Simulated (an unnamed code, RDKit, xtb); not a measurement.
# [C6H7F2]+: ranking a sample of isomers, part 2 of 2

Which of a sample of isomers of [C6H7F2]+ (charge +1) is the most stable in the gas at 298.15 K, and what are its properties? The sample is small against all isomers, and the most stable one of this formula need not be in it.

xtb, the unnamed code and PySCF; isolated molecules.

### Step 10. c228b at MP2/def2-TZVPP

input.yaml reads:

```yaml
crystal:
  periodic: [false, false, false]
  atoms:
    - {symbol: C, position_ang: [-1.944059, 1.294865, -0.628465]}
    - {symbol: C, position_ang: [-1.570178, -0.115917, -0.124923]}
    - {symbol: C, position_ang: [-2.330920, -0.590611, 1.128709]}
    - {symbol: C, position_ang: [-1.272550, -0.927511, 2.109668]}
    - {symbol: C, position_ang: [0.001219, -0.692932, 1.631844]}
    - {symbol: C, position_ang: [-0.158229, -0.208138, 0.329347]}
    - {symbol: F, position_ang: [-1.796274, 2.172762, 0.413854]}
    - {symbol: F, position_ang: [0.812223, 0.143141, -0.429220]}
    - {symbol: H, position_ang: [-2.990708, 1.296203, -0.972872]}
    - {symbol: H, position_ang: [-1.286541, 1.594058, -1.460874]}
    - {symbol: H, position_ang: [-1.699198, -0.812545, -0.977544]}
    - {symbol: H, position_ang: [-2.998014, -1.455152, 0.954254]}
    - {symbol: H, position_ang: [-2.980709, 0.199470, 1.552621]}
    - {symbol: H, position_ang: [-1.489573, -1.315387, 3.110804]}
    - {symbol: H, position_ang: [0.951318, -0.838787, 2.147449]}
basis:
  gaussian: {orbitals: def2-TZVPP}
total_charge: 1
correlation: {method: mp2, frozen_orbitals: {C: 1, H: 0, F: 1}}
```

Command:

```
$ dft run input.yaml --threads 4 --pin off --max-ram 7830MiB --events-out events.jsonl --progress --plain --runs-dir runs
```

Log:

```text
Warning: RAYON_NUM_THREADS=4 ignored (pool sized by the plan → 4); use --threads N
Functional definition: HF
  name "HF"
  exchange = exact_x
  correlation = 0
2125 factors; integrals over basis functions are off by at most 1.0e-3 eV
mean field evaluation 1: about -11695.7181 eV, gradient 5.2e1 eV
mean field evaluation 2: about -11696.1038 eV, gradient 5.2e1 eV
mean field evaluation 4: about -11702.1342 eV, gradient 5.4e0 eV
mean field evaluation 8: about -11702.2402 eV, gradient 4.3e-1 eV
mean field -11702.24150333 eV, -430.0494431831 hartree, gradient 9.7e-6 eV, S^2 0.000000; 0 other end points of the search recorded, 0 dependent functions left out
8 core orbitals not correlated: weight in the atoms' cores, before any rotation towards them, 1.000 or more for the frozen orbitals, at most 0.000 for the correlated occupied ones
reference -11702.24150333 eV, -430.0494431831 hartree; 22, 22 occupied and 316, 316 virtual orbitals, 2125 factors
second order -38.88601703 eV of doubles, -0.00000000 eV of singles
Total energy: -11741.12752036 eV, -431.4784779510 hartree
```

Wall time 9 s (4 threads of Arm Neoverse V1, shared host); peak memory 1.3 GiB.

### Step 11. c179b at CCSD(T)/def2-SVP

input.yaml reads:

```yaml
crystal:
  periodic: [false, false, false]
  atoms:
    - symbol: C
      position_ang: [-2.659110, -1.404898, 1.035741]
    - symbol: C
      position_ang: [-1.191273, -1.006641, 1.342426]
    - symbol: C
      position_ang: [-0.950831, 0.444183, 1.159256]
    - symbol: C
      position_ang: [0.146422, 0.693814, 0.342893]
    - symbol: C
      position_ang: [0.648842, -0.534890, -0.082272]
    - symbol: C
      position_ang: [-0.120624, -1.668120, 0.460409]
    - symbol: F
      position_ang: [-2.905283, -1.161681, -0.270639]
    - symbol: F
      position_ang: [-3.472130, -0.638267, 1.784887]
    - symbol: H
      position_ang: [-2.852340, -2.469482, 1.251317]
    - symbol: H
      position_ang: [-1.043631, -1.238945, 2.417742]
    - symbol: H
      position_ang: [-1.580730, 1.212713, 1.619977]
    - symbol: H
      position_ang: [0.534673, 1.676250, 0.070155]
    - symbol: H
      position_ang: [1.511973, -0.656857, -0.746630]
    - symbol: H
      position_ang: [-0.544805, -2.258935, -0.376977]
    - symbol: H
      position_ang: [0.543118, -2.378909, 0.990672]
basis:
  gaussian:
    orbitals: def2-SVP
total_charge: 1
magnetization:
  spin_polarized: false
  initial_magnetization: 0
correlation:
  method: ccsd_t
  frozen_orbitals: {C: 1, H: 0, F: 1}
```

Command:

```
$ dft run input.yaml --threads 4 --pin off --max-ram 7830MiB --events-out events.jsonl --progress --plain --runs-dir runs
```

Log, shortened:

```text
Warning: RAYON_NUM_THREADS=4 ignored (pool sized by the plan → 4); use --threads N
[... 2 set-up lines as earlier in the session ...]
[...]
1498 factors; integrals over basis functions are off by at most 1.3e-3 eV
[...]
mean field -11688.51252228 eV, -429.5449124354 hartree, gradient 2.5e-6 eV, S^2 0.000000; 0 other end points of the search recorded, 0 dependent functions left out
8 core orbitals not correlated: weight in the atoms' cores, before any rotation towards them, 1.000 or more for the frozen orbitals, at most 0.000 for the correlated occupied ones
reference -11688.51252228 eV, -429.5449124354 hartree; 22, 22 occupied and 117, 117 virtual orbitals, 1498 factors
second order -30.88951269 eV of doubles, -0.00000000 eV of singles
cycle   1  -31.49244475 eV  change   -6.0e-1 eV  update   1.3e-1
[...]
cycle  11  -32.44817542 eV  change    4.3e-5 eV  update   3.1e-5
perturbative correction -1.06254292 eV, -0.0390477323 hartree
Total energy: -11722.02324063 eV, -430.7764086203 hartree
```

It took 41 s on 4 threads of Arm Neoverse V1, shared host; peak memory 1.4 GiB.

### Step 12. Free energies and the winner

Energies in kcal/mol from c228b; G adds the thermal terms to the CCSD(T)/def2-SVP + MP2/def2-TZVPP - MP2/def2-SVP energy. The columns left of the relaxed level are at the tight-binding geometries.

| label | SMILES | spin | r2SCAN-D4/def2-SVP | B3LYP/def2-SVP | HF/def2-SVP | MP2/def2-SVP | CCSD(T)/def2-SVP + MP2/def2-TZVPP - MP2/def2-SVP | G | share at equilibrium | T1 |
| --- | --- | --- | --- | --- | --- | --- | --- | --- | --- | --- |
| c228b | FC[C@@H]1CC=C[C+]1F | singlet | 0.0 | 0.0 | 0.0 | 0.0 | 0.0 | 0.0 | 58.0 % | 0.015 |
| c179b | FC(F)[C@@H]1[CH+]C=CC1 | singlet | 1.1 | 1.2 | -2.1 | 0.4 | 0.8 | 0.2 | 42.0 % | 0.015 |
| c179bt | FC(F)[C@@H]1[CH+]C=CC1 | triplet | 65.5 | 65.8 | 46.2 | 74.7 | 72.4 | 69.3 | < 0.1 % | 0.018 |

Lowest found: c228b, `FC[C@@H]1CC=C[C+]1F`, a singlet. Bond lengths: C1–C2 1.544 Å, C2–C3 1.541 Å, C3–C4 1.482 Å, C4–C5 1.381 Å, C2–C6 1.486 Å, C5–C6 1.399 Å, C1–F7 1.371 Å, C6–F8 1.281 Å, C1–H9 1.102 Å, C1–H10 1.102 Å, C2–H11 1.109 Å, C3–H12 1.106 Å, C3–H13 1.107 Å, C4–H14 1.095 Å, C5–H15 1.091 Å. Some angles: C1–C2–C3 115.3°, C1–C2–C6 112.7°, C3–C2–C6 101.6°, C2–C1–F7 108.1°, C2–C3–C4 104.8°, C3–C4–C5 113.0°, C4–C5–C6 106.0°, C2–C6–C5 114.5°, C2–C6–F8 121.5°, C5–C6–F8 124.1°.

```xyz
15

C    -1.9441    1.2949   -0.6285
C    -1.5702   -0.1159   -0.1249
C    -2.3309   -0.5906    1.1287
C    -1.2726   -0.9275    2.1097
C     0.0012   -0.6929    1.6318
C    -0.1582   -0.2081    0.3293
F    -1.7963    2.1728    0.4139
F     0.8122    0.1431   -0.4292
H    -2.9907    1.2962   -0.9729
H    -1.2865    1.5941   -1.4609
H    -1.6992   -0.8125   -0.9775
H    -2.9980   -1.4552    0.9543
H    -2.9807    0.1995    1.5526
H    -1.4896   -1.3154    3.1108
H     0.9513   -0.8388    2.1474
```

### Step 13. What came out

What follows sums up all 2 parts.

```
                                 quantity                                                                    value
                   lowest structure found                                             FC[C@@H]1CC=C[C+]1F, singlet
                            next finalist                FC(F)[C@@H]1[CH+]C=CC1, singlet, 0.2 kcal/mol higher in G
share at equilibrium, among the finalists                                                                   58.0 %
                                   funnel  26 starts, 22 minima at GFN2-xTB, 6 screening runs, 3 relaxed, 3 ranked
```

What this shows: The lowest structure found is `FC[C@@H]1CC=C[C+]1F`. Its margin of 0.2 kcal/mol is inside the likely error of CCSD(T)/def2-SVP + MP2/def2-TZVPP - MP2/def2-SVP with harmonic terms (about 1.5 kcal/mol), so the order of the first two is not settled. r2SCAN-D4/def2-SVP, B3LYP/def2-SVP and MP2/def2-SVP already put its bonding pattern lowest among the structures in one piece; HF/def2-SVP favours the singlet FC(F)[C@@H]1[CH+]C=CC1. 2 minima inside the window were never screened. The search is not exhaustive (a finite list of starts, one conformer a finalist), so a lower isomer can't be ruled out. Only 10 drawn patterns were tried, so whole families of isomers are missing, and the result ranks this sample alone.
